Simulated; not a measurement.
**Na started in the widest void in zincblende ZnO, 65 atoms, charge +1**

How high is the barrier for this jump? The start is relaxed, a band joins it to the far end, and PBEsol and HSE06 are the levels used.

Method: density functional theory, PAW datasets, plane waves.

### Step 1. The system as built

65 atoms (32 Zn, 32 O, 1 Na); a = 9.097 Å, b = 9.097 Å, c = 9.097 Å, α = 90.00°, β = 90.00°, γ = 90.00°. All atoms were shaken off their sites by about 0.02 Å along each axis. Defect site 1: (0.500, 0.500, 0.750).

The runs, in order: (2) PBEsol relaxation at the single k point (¼, ¼, ¼), on 1 × NVIDIA GB200 with 8 threads of Arm Neoverse-V2; (3) HSE06 single point at the single k point (¼, ¼, ¼), on 1 × NVIDIA GB200 with 8 threads of Arm Neoverse-V2; (4) PBEsol band at the single k point (¼, ¼, ¼), on 1 × NVIDIA GB200 with 8 threads of Arm Neoverse-V2; (5) HSE06 single point at the single k point (¼, ¼, ¼), on 1 × NVIDIA GB200 with 8 threads of Arm Neoverse-V2.

### Step 2. Relaxation of the positions (PBEsol)

in.yaml reads:

```yaml
crystal:
  lattice:
    - [9.097311, 0.000000, 0.000000]
    - [0.000000, 9.097311, 0.000000]
    - [0.000000, 0.000000, 9.097311]
  atoms:
    - { symbol: Zn, position: [0.998699, 0.001190, 0.999065] }
    - { symbol: Zn, position: [0.000594, 0.996354, 0.498736] }
    - { symbol: Zn, position: [0.001879, 0.499762, 0.999842] }
    - { symbol: Zn, position: [0.001893, 0.503075, 0.502314] }
    - { symbol: Zn, position: [0.500146, 0.999915, 0.996502] }
    - { symbol: Zn, position: [0.500464, 0.000340, 0.500982] }
    - { symbol: Zn, position: [0.499017, 0.499149, 0.002372] }
    - { symbol: Zn, position: [0.499635, 0.498776, 0.499158] }
    - { symbol: Zn, position: [0.252601, 0.253320, 0.000278] }
    - { symbol: Zn, position: [0.252409, 0.251444, 0.503261] }
    - { symbol: Zn, position: [0.248672, 0.746860, 0.001890] }
    - { symbol: Zn, position: [0.247244, 0.748464, 0.499342] }
    - { symbol: Zn, position: [0.747168, 0.247487, 0.998918] }
    - { symbol: Zn, position: [0.750273, 0.247606, 0.501411] }
    - { symbol: Zn, position: [0.752199, 0.753985, 0.998366] }
    - { symbol: Zn, position: [0.748366, 0.750271, 0.506030] }
    - { symbol: Zn, position: [0.250127, 0.000929, 0.248734] }
    - { symbol: Zn, position: [0.252792, 0.002127, 0.746982] }
    - { symbol: Zn, position: [0.252649, 0.503942, 0.247265] }
    - { symbol: Zn, position: [0.249521, 0.495646, 0.749396] }
    - { symbol: Zn, position: [0.752699, 0.002157, 0.245024] }
    - { symbol: Zn, position: [0.751457, 0.996466, 0.746088] }
    - { symbol: Zn, position: [0.750873, 0.500412, 0.247698] }
    - { symbol: Zn, position: [0.748024, 0.498802, 0.749161] }
    - { symbol: Zn, position: [0.001349, 0.248498, 0.248424] }
    - { symbol: Zn, position: [0.995526, 0.246291, 0.753613] }
    - { symbol: Zn, position: [0.996921, 0.748055, 0.250404] }
    - { symbol: Zn, position: [0.999341, 0.753223, 0.749670] }
    - { symbol: Zn, position: [0.500472, 0.248712, 0.249598] }
    - { symbol: Zn, position: [0.500152, 0.248393, 0.750308] }
    - { symbol: Zn, position: [0.496974, 0.749177, 0.253127] }
    - { symbol: Zn, position: [0.497865, 0.754112, 0.749342] }
    - { symbol: O, position: [0.125630, 0.126359, 0.122613] }
    - { symbol: O, position: [0.122036, 0.122423, 0.626516] }
    - { symbol: O, position: [0.125003, 0.626830, 0.126610] }
    - { symbol: O, position: [0.125331, 0.623463, 0.625955] }
    - { symbol: O, position: [0.625177, 0.122496, 0.122463] }
    - { symbol: O, position: [0.622702, 0.127701, 0.624658] }
    - { symbol: O, position: [0.623309, 0.622054, 0.124473] }
    - { symbol: O, position: [0.623747, 0.627340, 0.624870] }
    - { symbol: O, position: [0.376640, 0.372614, 0.124132] }
    - { symbol: O, position: [0.376317, 0.371454, 0.625217] }
    - { symbol: O, position: [0.375421, 0.876804, 0.125485] }
    - { symbol: O, position: [0.371151, 0.872483, 0.627511] }
    - { symbol: O, position: [0.875602, 0.373418, 0.122765] }
    - { symbol: O, position: [0.871390, 0.376992, 0.626453] }
    - { symbol: O, position: [0.872153, 0.871561, 0.125246] }
    - { symbol: O, position: [0.869144, 0.877584, 0.626303] }
    - { symbol: O, position: [0.375185, 0.123729, 0.375248] }
    - { symbol: O, position: [0.375315, 0.123307, 0.873168] }
    - { symbol: O, position: [0.373019, 0.626687, 0.375626] }
    - { symbol: O, position: [0.375685, 0.626486, 0.874602] }
    - { symbol: O, position: [0.874991, 0.121939, 0.375214] }
    - { symbol: O, position: [0.874057, 0.121693, 0.871461] }
    - { symbol: O, position: [0.871533, 0.625410, 0.374526] }
    - { symbol: O, position: [0.874528, 0.628748, 0.869896] }
    - { symbol: O, position: [0.127238, 0.374171, 0.375129] }
    - { symbol: O, position: [0.123325, 0.374255, 0.873802] }
    - { symbol: O, position: [0.121346, 0.875553, 0.375062] }
    - { symbol: O, position: [0.124412, 0.877243, 0.875572] }
    - { symbol: O, position: [0.627135, 0.378405, 0.371857] }
    - { symbol: O, position: [0.622741, 0.369979, 0.875168] }
    - { symbol: O, position: [0.622144, 0.875390, 0.377906] }
    - { symbol: O, position: [0.624695, 0.875772, 0.875533] }
    - { symbol: Na, position: [0.504185, 0.499111, 0.749568] }
  symmetry: { detect: false }
kpoints:
  mp_grid: { grid: [1, 1, 1], shift: [0.25, 0.25, 0.25] }
hamiltonian:
  xc: pbesol
total_charge: 1
scf:
  occupations: { method: fermi_dirac, width: 0.01 }
relax:
  f_tol: 0.03
  max_steps: 80
  escape_saddle: false
  adjacent_minimum: "off"
output:
  forces: true
  eigenvalues: true
  populations: true
  charged_corrections: { epsilon: 8.5 }
```

Run with:

```
$ dft run in.yaml --threads 8 --pin off --max-ram 118750MiB --runs-dir r --events-out ev --progress --plain --backend cuda --devices 0, --max-vram 170GiB
```

The log of this run was not kept. Its report gave:

```csv
item,value
plane waves,14771
k points,1
bands,357
electrons,584
SCF iterations of the last step,7
free energy (eV),-124430.6372
E at zero smearing (eV),-124430.6372
Fermi energy (eV),8.225
largest force (eV/Å),0.015 on atom 42
monopole term (eV),0.264
```

It took 3.9 s on 1 × NVIDIA GB200 with 8 threads of Arm Neoverse-V2, shared host; peak host memory 1.8 GiB.

Step by step:

```csv
accepted step,energy change (eV),largest force component (eV/Å),SCF cycles
1,0.000,2.972,8
2,-1.016,1.887,6
3,-1.793,0.249,7
4,-1.809,0.060,7
5,-1.811,0.011,7
```

Largest shifts, less the median shift:

```csv
atom,shift (Å),dx,dy,dz
Zn24,0.222,0.222,0.008,0.003
Zn20,0.200,-0.196,0.040,0.005
Zn8,0.196,0.006,0.013,-0.195
Zn30,0.187,0.000,-0.187,-0.003
Zn7,0.179,0.007,0.003,0.179
Zn32,0.166,0.018,0.165,0.001
O46,0.095,0.066,-0.050,-0.046
Zn16,0.088,0.035,0.017,-0.079
```

Neighbours of the placed atom Na65, before and after:

| atom | before (Å) | after (Å) | own shift (Å) |
| --- | --- | --- | --- |
| O40 | 1.957 | 2.024 | 0.053 |
| O62 | 1.962 | 2.024 | 0.057 |
| O52 | 2.001 | 2.025 | 0.057 |
| O42 | 1.995 | 2.028 | 0.058 |
| Zn24 | 2.218 | 2.476 | 0.220 |
| Zn32 | 2.321 | 2.476 | 0.166 |
| Zn7 | 2.300 | 2.476 | 0.181 |
| Zn30 | 2.281 | 2.476 | 0.187 |

At the single k point (¼, ¼, ¼) the filled levels end at 7.307 eV and the empty ones begin at 9.136 eV, a spacing of 1.83 eV.

### Step 3. HSE06 single point

in.yaml reads:

```yaml
crystal:
  lattice:
    - [9.097311, 0.000000, 0.000000]
    - [0.000000, 9.097311, 0.000000]
    - [0.000000, 0.000000, 9.097311]
  atoms:
    - { symbol: Zn, position: [0.999583, 0.999768, 0.001435] }
    - { symbol: Zn, position: [0.999665, 0.999892, 0.498080] }
    - { symbol: Zn, position: [0.999647, 0.499774, 0.004593] }
    - { symbol: Zn, position: [0.999688, 0.499727, 0.495013] }
    - { symbol: Zn, position: [0.499532, 0.999834, 0.004563] }
    - { symbol: Zn, position: [0.499523, 0.999857, 0.494991] }
    - { symbol: Zn, position: [0.499580, 0.499555, 0.022208] }
    - { symbol: Zn, position: [0.500008, 0.500280, 0.477824] }
    - { symbol: Zn, position: [0.248064, 0.248341, 0.001044] }
    - { symbol: Zn, position: [0.247647, 0.247852, 0.497833] }
    - { symbol: Zn, position: [0.247397, 0.752111, 0.002097] }
    - { symbol: Zn, position: [0.248084, 0.751055, 0.498325] }
    - { symbol: Zn, position: [0.751962, 0.247517, 0.002153] }
    - { symbol: Zn, position: [0.750799, 0.248323, 0.498322] }
    - { symbol: Zn, position: [0.750955, 0.751215, 0.001212] }
    - { symbol: Zn, position: [0.751992, 0.752176, 0.497504] }
    - { symbol: Zn, position: [0.247870, 0.999872, 0.249853] }
    - { symbol: Zn, position: [0.244807, 0.999843, 0.749722] }
    - { symbol: Zn, position: [0.244828, 0.499749, 0.249834] }
    - { symbol: Zn, position: [0.227777, 0.500121, 0.750130] }
    - { symbol: Zn, position: [0.751222, 0.999797, 0.249771] }
    - { symbol: Zn, position: [0.754387, 0.999843, 0.749745] }
    - { symbol: Zn, position: [0.754407, 0.499750, 0.249820] }
    - { symbol: Zn, position: [0.772161, 0.499721, 0.749695] }
    - { symbol: Zn, position: [0.999658, 0.248088, 0.249893] }
    - { symbol: Zn, position: [0.999666, 0.245010, 0.749718] }
    - { symbol: Zn, position: [0.999591, 0.751444, 0.249766] }
    - { symbol: Zn, position: [0.999651, 0.754592, 0.749767] }
    - { symbol: Zn, position: [0.499515, 0.245011, 0.249877] }
    - { symbol: Zn, position: [0.499901, 0.227854, 0.750185] }
    - { symbol: Zn, position: [0.499540, 0.754596, 0.249786] }
    - { symbol: Zn, position: [0.499581, 0.772233, 0.749569] }
    - { symbol: O, position: [0.123989, 0.124256, 0.125029] }
    - { symbol: O, position: [0.123652, 0.123883, 0.623541] }
    - { symbol: O, position: [0.123644, 0.625722, 0.125529] }
    - { symbol: O, position: [0.120305, 0.627540, 0.621704] }
    - { symbol: O, position: [0.625442, 0.123875, 0.125531] }
    - { symbol: O, position: [0.627295, 0.120556, 0.621677] }
    - { symbol: O, position: [0.627481, 0.627730, 0.128805] }
    - { symbol: O, position: [0.628050, 0.628284, 0.621059] }
    - { symbol: O, position: [0.371274, 0.371528, 0.128652] }
    - { symbol: O, position: [0.371157, 0.371404, 0.621397] }
    - { symbol: O, position: [0.373382, 0.875594, 0.125580] }
    - { symbol: O, position: [0.371278, 0.878655, 0.621538] }
    - { symbol: O, position: [0.875355, 0.373637, 0.125578] }
    - { symbol: O, position: [0.878402, 0.371506, 0.621502] }
    - { symbol: O, position: [0.874820, 0.875076, 0.125085] }
    - { symbol: O, position: [0.875358, 0.875585, 0.623653] }
    - { symbol: O, position: [0.373290, 0.123868, 0.373879] }
    - { symbol: O, position: [0.371380, 0.120573, 0.877582] }
    - { symbol: O, position: [0.371392, 0.627587, 0.370564] }
    - { symbol: O, position: [0.370883, 0.628226, 0.878233] }
    - { symbol: O, position: [0.874757, 0.124251, 0.374259] }
    - { symbol: O, position: [0.875309, 0.123866, 0.875700] }
    - { symbol: O, position: [0.875313, 0.625688, 0.373867] }
    - { symbol: O, position: [0.878538, 0.627787, 0.877792] }
    - { symbol: O, position: [0.123655, 0.373548, 0.373867] }
    - { symbol: O, position: [0.120285, 0.371698, 0.877534] }
    - { symbol: O, position: [0.123994, 0.875025, 0.374258] }
    - { symbol: O, position: [0.123647, 0.875534, 0.875726] }
    - { symbol: O, position: [0.627302, 0.371665, 0.370549] }
    - { symbol: O, position: [0.628046, 0.371073, 0.878276] }
    - { symbol: O, position: [0.625457, 0.875523, 0.373868] }
    - { symbol: O, position: [0.627484, 0.878802, 0.877745] }
    - { symbol: Na, position: [0.499983, 0.500047, 0.750022] }
  symmetry: { detect: false }
kpoints:
  mp_grid: { grid: [1, 1, 1], shift: [0.25, 0.25, 0.25] }
hamiltonian:
  xc: hse06
total_charge: 1
scf:
  occupations: { method: fermi_dirac, width: 0.01 }
output:
  forces: true
  eigenvalues: true
  populations: true
  charged_corrections: { epsilon: 8.5 }
  eigenstates: { kpoints: [[0.25, 0.25, 0.25]], e_range: [-6.0, 6.0], localisation: true }
```

Run with:

```
$ dft run in.yaml --threads 8 --pin off --max-ram 118750MiB --runs-dir r --events-out ev --progress --plain --backend cuda --devices 0, --max-vram 170GiB
```

From the report of the run (the log itself wasn't saved):

| item | value |
| --- | --- |
| plane waves | 14771 |
| k points | 1 |
| bands | 357 |
| electrons | 584 |
| SCF iterations | 20 |
| outer exchange loops | 3 |
| free energy (eV) | -125867.1597 |
| E at zero smearing (eV) | -125867.1597 |
| Fermi energy (eV) | 7.945 |
| largest force (eV/Å) | 0.184 on atom 42 |
| monopole term (eV) | 0.264 |

Wall time 15 s (1 × NVIDIA GB200 with 8 threads of Arm Neoverse-V2, shared host); peak host memory 3.1 GiB.

Top filled level 6.162 eV, lowest empty level 9.722 eV: 3.56 eV apart at the single k point (¼, ¼, ¼).

Frontier states and how far they spread:

```csv
level (eV),spin,filling,atoms sharing it,main element,its share,largest atom
-0.43,both,2.00,35.8,O,0.71,–
-0.43,both,2.00,36.0,O,0.71,–
-0.35,both,2.00,40.9,O,0.73,–
-0.35,both,2.00,40.9,O,0.73,–
-0.34,both,2.00,40.4,O,0.73,–
0.00,both,2.00,49.6,O,0.73,–
0.00,both,2.00,49.7,O,0.73,–
3.56,both,0.00,64.0,O,0.50,–
```

On these atoms HSE06 leaves forces up to 0.18 eV/Å (on O42), as they were relaxed at another level of theory (and may have been on other k points).

### Step 4. Nudged elastic band for the jump

in.yaml, as its differences from that of step 3:

```diff
@@ -75,3 +75,3 @@
 hamiltonian:
-  xc: hse06
+  xc: pbesol
 total_charge: 1
@@ -79,7 +79,72 @@
   occupations: { method: fermi_dirac, width: 0.01 }
-output:
-  forces: true
-  eigenvalues: true
-  populations: true
-  charged_corrections: { epsilon: 8.5 }
-  eigenstates: { kpoints: [[0.25, 0.25, 0.25]], e_range: [-6.0, 6.0], localisation: true }
+neb:
+  images: 5
+  f_tol: 0.06
+  max_iterations: 90
+  relax_end_points: true
+  final_atoms:
+    - { symbol: Zn, position: [0.999583, 0.999768, 0.001435] }
+    - { symbol: Zn, position: [0.999665, 0.999892, 0.498080] }
+    - { symbol: Zn, position: [0.999647, 0.499774, 0.004593] }
+    - { symbol: Zn, position: [0.999688, 0.499727, 0.495013] }
+    - { symbol: Zn, position: [0.499532, 0.999834, 0.004563] }
+    - { symbol: Zn, position: [0.499523, 0.999857, 0.494991] }
+    - { symbol: Zn, position: [0.499580, 0.499555, 0.022208] }
+    - { symbol: Zn, position: [0.500008, 0.500280, 0.477824] }
+    - { symbol: Zn, position: [0.248064, 0.248341, 0.001044] }
+    - { symbol: Zn, position: [0.247647, 0.247852, 0.497833] }
+    - { symbol: Zn, position: [0.247397, 0.752111, 0.002097] }
+    - { symbol: Zn, position: [0.248084, 0.751055, 0.498325] }
+    - { symbol: Zn, position: [0.751962, 0.247517, 0.002153] }
+    - { symbol: Zn, position: [0.750799, 0.248323, 0.498322] }
+    - { symbol: Zn, position: [0.750955, 0.751215, 0.001212] }
+    - { symbol: Zn, position: [0.751992, 0.752176, 0.497504] }
+    - { symbol: Zn, position: [0.247870, 0.999872, 0.249853] }
+    - { symbol: Zn, position: [0.244807, 0.999843, 0.749722] }
+    - { symbol: Zn, position: [0.244828, 0.499749, 0.249834] }
+    - { symbol: Zn, position: [0.227777, 0.500121, 0.750130] }
+    - { symbol: Zn, position: [0.751222, 0.999797, 0.249771] }
+    - { symbol: Zn, position: [0.754387, 0.999843, 0.749745] }
+    - { symbol: Zn, position: [0.754407, 0.499750, 0.249820] }
+    - { symbol: Zn, position: [0.772161, 0.499721, 0.749695] }
+    - { symbol: Zn, position: [0.999658, 0.248088, 0.249893] }
+    - { symbol: Zn, position: [0.999666, 0.245010, 0.749718] }
+    - { symbol: Zn, position: [0.999591, 0.751444, 0.249766] }
+    - { symbol: Zn, position: [0.999651, 0.754592, 0.749767] }
+    - { symbol: Zn, position: [0.499515, 0.245011, 0.249877] }
+    - { symbol: Zn, position: [0.499901, 0.227854, 0.750185] }
+    - { symbol: Zn, position: [0.499540, 0.754596, 0.249786] }
+    - { symbol: Zn, position: [0.499581, 0.772233, 0.749569] }
+    - { symbol: O, position: [0.123989, 0.124256, 0.125029] }
+    - { symbol: O, position: [0.123652, 0.123883, 0.623541] }
+    - { symbol: O, position: [0.123644, 0.625722, 0.125529] }
+    - { symbol: O, position: [0.120305, 0.627540, 0.621704] }
+    - { symbol: O, position: [0.625442, 0.123875, 0.125531] }
+    - { symbol: O, position: [0.627295, 0.120556, 0.621677] }
+    - { symbol: O, position: [0.627481, 0.627730, 0.128805] }
+    - { symbol: O, position: [0.628050, 0.628284, 0.621059] }
+    - { symbol: O, position: [0.371274, 0.371528, 0.128652] }
+    - { symbol: O, position: [0.371157, 0.371404, 0.621397] }
+    - { symbol: O, position: [0.373382, 0.875594, 0.125580] }
+    - { symbol: O, position: [0.371278, 0.878655, 0.621538] }
+    - { symbol: O, position: [0.875355, 0.373637, 0.125578] }
+    - { symbol: O, position: [0.878402, 0.371506, 0.621502] }
+    - { symbol: O, position: [0.874820, 0.875076, 0.125085] }
+    - { symbol: O, position: [0.875358, 0.875585, 0.623653] }
+    - { symbol: O, position: [0.373290, 0.123868, 0.373879] }
+    - { symbol: O, position: [0.371380, 0.120573, 0.877582] }
+    - { symbol: O, position: [0.371392, 0.627587, 0.370564] }
+    - { symbol: O, position: [0.370883, 0.628226, 0.878233] }
+    - { symbol: O, position: [0.874757, 0.124251, 0.374259] }
+    - { symbol: O, position: [0.875309, 0.123866, 0.875700] }
+    - { symbol: O, position: [0.875313, 0.625688, 0.373867] }
+    - { symbol: O, position: [0.878538, 0.627787, 0.877792] }
+    - { symbol: O, position: [0.123655, 0.373548, 0.373867] }
+    - { symbol: O, position: [0.120285, 0.371698, 0.877534] }
+    - { symbol: O, position: [0.123994, 0.875025, 0.374258] }
+    - { symbol: O, position: [0.123647, 0.875534, 0.875726] }
+    - { symbol: O, position: [0.627302, 0.371665, 0.370549] }
+    - { symbol: O, position: [0.628046, 0.371073, 0.878276] }
+    - { symbol: O, position: [0.625457, 0.875523, 0.373868] }
+    - { symbol: O, position: [0.627484, 0.878802, 0.877745] }
+    - { symbol: Na, position: [0.624983, 0.625047, 0.875022] }
```

Run with:

```
$ dft run in.yaml --threads 8 --pin off --max-ram 118750MiB --runs-dir r --events-out ev --progress --plain --backend cuda --devices 0, --max-vram 170GiB
```

The log of this run was not kept. Its report gave:

```
                           item             value
                    plane waves             14771
                       k points                 1
                          bands               357
                      electrons               584
SCF iterations of the last step                 8
               free energy (eV)      -124430.1784
        E at zero smearing (eV)      -124430.1784
              Fermi energy (eV)             8.239
           largest force (eV/Å)  0.043 on atom 24
```

Wall time 38 s (1 × NVIDIA GB200 with 8 threads of Arm Neoverse-V2, shared host); peak host memory 2.4 GiB.

Images of the final band:

| image | path (Å) | energy (eV) | Na65: x | y | z (Å) |
| --- | --- | --- | --- | --- | --- |
| 0 | 0.00 | 0.000 | 4.548 | 4.549 | 6.823 |
| 1 | 0.62 | 0.145 | 4.539 | 4.589 | 7.015 |
| 2 | 1.24 | 0.281 | 4.572 | 4.733 | 7.300 |
| 3 | 1.88 | 0.459 | 4.783 | 5.057 | 7.694 |
| 4 | 2.58 | 0.294 | 5.137 | 5.457 | 7.988 |
| 5 | 3.27 | 0.203 | 5.465 | 5.637 | 7.994 |
| 6 | 3.96 | 0.069 | 5.681 | 5.683 | 7.957 |

At the highest image the nearest atoms to Na65 are O52 at 2.01 Å, O62 at 2.09 Å, O40 at 2.21 Å, Zn7 at 2.37 Å, Zn32 at 2.40 Å.

The barrier read from these images is 0.46 eV, at the single k point (¼, ¼, ¼) in a cell of 65 atoms; the order of the top was left open.

(Part 1 of 2 ends here.)
